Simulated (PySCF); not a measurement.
# CSe (SMILES [C][Se]) at CCSDT/STO-6G

What is the vertical ionisation energy of CSe at CCSDT/STO-6G? The job is set up through a Python script.

Program for the calculation: PySCF 2.14.0.

13 further runs of the same task are left out: 7 that didn't finish, 6 set aside as unsound or not needed.

### 1 The system as given

CSe has 2 atoms, charge 0, and is taken as a singlet. SMILES: `[C][Se]`. Geometry: a GFN2-xTB relaxation, a rough one for these elements and not checked as a minimum.

Bond lengths: C1–Se2 1.654 Å.

### 2 The energy at CCSDT/STO-6G

File job.py:

```python
from pyscf import gto, scf, cc

system = gto.M(
    atom='C 0.000000 0.000000 0.000000; Se 0.000000 0.000000 1.654260',
    max_memory=1860,
    verbose=3,
    spin=0,
    basis='sto-6g',
)

myscf = scf.RHF(system)
myscf.conv_tol = 1e-10
myscf.kernel()
if not myscf.converged:
    myscf = myscf.newton().run(myscf.mo_coeff, myscf.mo_occ)

mycc = cc.CCSDT(myscf, frozen=10)
mycc.kernel()
etot = mycc.e_tot
print('E = %.10f Eh' % etot)
```

The run is started by

```
$ OMP_NUM_THREADS=1 python job.py
```

Log:

```text
converged SCF energy = -2425.33952555861
_make_eris_incore_RCCSDT

WARN: A large `blksize` is being used, which may cause large memory consumption
      for storing contraction intermediates. If memory is sufficient, consider using
      `pyscf.cc.rccsdt_highm.RCCSDT` instead.

RCCSDT converged
E(RCCSDT) = -2425.465425480066   E_corr = -0.125899921461079
E_corr(same-spin) = -0.0247810616643235
E_corr(oppo-spin) = -0.101118859796755
E = -2425.4654254801 Eh
```

It took 2.3 s on 1 thread of AMD EPYC 7R43 (Zen 3), shared host; peak memory 0.098 GiB.

### 3 The doublet cation at the same level

File input.py:

```python
from pyscf import gto, cc

mol = gto.M(
    atom='''
C      0.000000     0.000000     0.000000
Se     0.000000     0.000000     3.126098
''',
    basis='sto-6g',
    verbose=3,
    spin=1,
    unit='bohr',
    max_memory=1860,
    charge=1,
)

mf = mol.UHF()
mf.conv_tol = 1e-10
mf.kernel()
if not mf.converged:
    mf = mf.newton().run(mf.mo_coeff, mf.mo_occ)

mycc = cc.CCSDT(mf, frozen=10)
mycc.kernel()
e_final = mycc.e_tot
print('Final energy', e_final)
```

The run is started by

```
$ OMP_NUM_THREADS=1 python input.py
```

Log:

```text
SCF not converged.
SCF energy = -2425.03254567708 after 50 cycles  <S^2> = 1.0151152  2S+1 = 2.2495468
converged SCF energy = -2425.09714866721  <S^2> = 1.8696628  2S+1 = 2.9118123
_make_eris_incore_UCCSDT

WARN: A large `blksize_v_aaa` is being used, which may cause large memory consumption
      for storing contraction intermediates. If memory is sufficient, consider using
      `pyscf.cc.uccsdt_highm.UCCSDT` instead.

WARN: A large `blksize_v_aab` is being used, which may cause large memory consumption
      for storing contraction intermediates. If memory is sufficient, consider using
      `pyscf.cc.uccsdt_highm.UCCSDT` instead.

UCCSDT converged
E(UCCSDT) = -2425.199787227806   E_corr = -0.1026385605921188
E_corr(same-spin) = -0.00995683753022906
E_corr(oppo-spin) = -0.0926817230618898
Final energy -2425.199787227806
```

It took 4.5 s on 1 thread of AMD EPYC 7R43 (Zen 3), shared host; peak memory 0.11 GiB.

### 4 Summary of results

Level: CCSDT/STO-6G, 10 core orbitals frozen.

| quantity | value |
| --- | --- |
| singlet CSe: total energy | -2425.46543 Eh |
| singlet CSe: dipole moment (Hartree–Fock density) | 0.24 D |
| singlet CSe: HOMO energy (Hartree–Fock orbitals) | -9.40 eV |
| singlet CSe: LUMO energy (Hartree–Fock orbitals) | 5.47 eV |
| singlet CSe: HOMO–LUMO gap (Hartree–Fock orbitals) | 14.87 eV |
| singlet CSe: correlation energy (10 core orbitals frozen) | -125.9 mEh |
| singlet CSe: T1 diagnostic | 0.020 |
| doublet cation: total energy | -2425.19979 Eh |
| doublet cation: HOMO energy (Hartree–Fock orbitals) (highest over α and β) | -20.07 eV |
| doublet cation: LUMO energy (Hartree–Fock orbitals) (lowest over α and β) | -5.43 eV |
| doublet cation: correlation energy (10 core orbitals frozen) | -102.6 mEh |
| doublet cation: ⟨S²⟩ of the reference determinant | 1.870 |
| doublet cation: T1 diagnostic | 0.078 |
| vertical ionisation energy (to the doublet cation) | 7.228 eV |

In words: The vertical ionisation energy comes to 7.23 eV (167 kcal/mol). In a minimal basis such a difference can be off by several eV, whatever the method. The T1 diagnostic (singlet CSe) of 0.020 is above the customary mark for such species, so a single reference may not serve. ⟨S²⟩ (doublet cation) is 1.87 where a pure doublet has 0.75: the reference is spin-contaminated. The T1 diagnostic (doublet cation) of 0.078 is above the customary mark for such species, so a single reference may not serve.
